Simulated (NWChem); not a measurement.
```json
[
 {"": "A", "SMILES": "C(F)(F)=CF", "formula": "C2HF3", "geometry optimised at": "PBE0/def2-SVP"},
 {"": "B", "SMILES": "OCCO", "formula": "C2H6O2", "geometry optimised at": "PBE0/def2-SVP"},
 {"": "C", "SMILES": "C=C/C=C/C", "formula": "C5H8", "geometry optimised at": "PBE0/def2-SVP"},
 {"": "D", "SMILES": "BrB(Br)Br", "formula": "BBr3", "geometry optimised at": "PBE0/def2-SVP"}
]
```

### Question
Rank by dipole moment, lowest first, as NWChem gives it at B3LYP/3-21G. Flexible species stand in one conformer each, which need not be the lowest.

### Answer
D (0.00 D), C (0.59 D), A (1.14 D), B (2.82 D)
